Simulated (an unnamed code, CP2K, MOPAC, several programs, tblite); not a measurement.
Energy against volume for Al2GaP3, ordered on the zincblende lattice (I-4m2) with 6 atoms a cell, at fixed shape and fractional coordinates, computed by several methods (PBE and r2SCAN, where shown, with plane waves in the unnamed code); the cell shown is that of r2SCAN. With free coordinates or axes held, a curve is too stiff, and on another method's shape its minimum isn't the method's own volume. Space group I-4m2 (No. 119), tetragonal; a = 3.869 Å, c = 16.402 Å in the conventional setting, 20.46 Å³ an atom. Around Al lie 4 P at 2.37 Å; around P lie 4 Al at 2.37 Å; around P lie 2 Al at 2.37 Å and 2 Ga at 2.37 Å; around Ga lie 4 P at 2.37 Å. All values are calculated for a non-magnetic cell, which may be hypothetical. Energies count from each curve's lowest point; fits are third-order Birch-Murnaghan.

```yaml
crystal:
  lattice:
    - [-1.93463, 1.93463, 8.20096]
    - [1.93463, -1.93463, 8.20096]
    - [1.93463, 1.93463, -8.20096]
  atoms:
    - { symbol: Al, position: [0.83356, 0.83356, 0.00000] }
    - { symbol: P, position: [0.25000, 0.75000, 0.50000] }
    - { symbol: Al, position: [0.16644, 0.16644, 0.00000] }
    - { symbol: P, position: [0.58324, 0.08324, 0.50000] }
    - { symbol: Ga, position: [0.50000, 0.50000, 0.00000] }
    - { symbol: P, position: [0.91676, 0.41676, 0.50000] }
```

GFN1-xTB (tblite), on the shape of the cell shown, as a cluster of 108 atoms at the zone centre:
```csv
V (Å³/atom),E (meV/atom)
18.007,210.95
19.235,85.05
20.463,21.68
21.691,0.00
22.919,2.57
```
This method gives a far smaller gap than DFT in a full basis, or none.
The fit gives a pressure derivative B′ of 7.9, outside the usual 2 to 7: a trait of the method or a rough curve, so no modulus is quoted.

light PBE (260 eV, its own mesh), on the shape of the cell shown:

| V (Å³/atom) | E (meV/atom) |
| --- | --- |
| 18.826 | 68.71 |
| 19.644 | 23.96 |
| 20.463 | 0.00 |
| 21.281 | 5.13 |
| 22.100 | 16.55 |
| 22.919 | 40.31 |

The points scatter about a smooth fit, as a low cutoff and a light mesh can make them, so no fit is quoted.

PBE/DZVP (CP2K), on the shape of the cell shown:

| V (Å³/atom) | E (meV/atom) |
| --- | --- |
| 18.007 | 134.82 |
| 19.235 | 39.88 |
| 20.463 | 0.00 |
| 21.691 | 0.56 |
| 22.919 | 33.64 |

V₀ = 21.03 Å³ an atom and B₀ = 81 GPa.

PM7 (MOPAC), on the shape of the cell shown, as a cluster of 108 atoms at the zone centre:
```
V (Å³/atom)  E (meV/atom)
     18.007        807.91
     19.235        423.79
     20.463        189.52
     21.691         57.89
     22.919          0.00
```
The lowest point is an end point, so the minimum isn't bracketed.

**Question.** GFN2-xTB (tblite), on the shape of the cell shown, as a cluster of 108 atoms at the zone centre, gives

| V (Å³/atom) | E (meV/atom) |
| --- | --- |
| 18.007 | 166.00 |
| 19.235 | 59.98 |
| 20.463 | 10.60 |
| 21.691 | 0.00 |
| 22.919 | 17.31 |

What equilibrium volume and bulk modulus follow?

**Answer.** V₀ = 21.47 Å³ an atom and B₀ = 66 GPa.

Spin-orbit coupling is left out.

Wall time of the runs, where recorded: PBE single point in the unnamed code (6 runs, 6 atoms), 1.1 to 1.7 s each on 2 threads. They ran on Arm Neoverse V2. The times give a sense of scale. The hosts were shared, so the times are rough. The unnamed code was a development build.
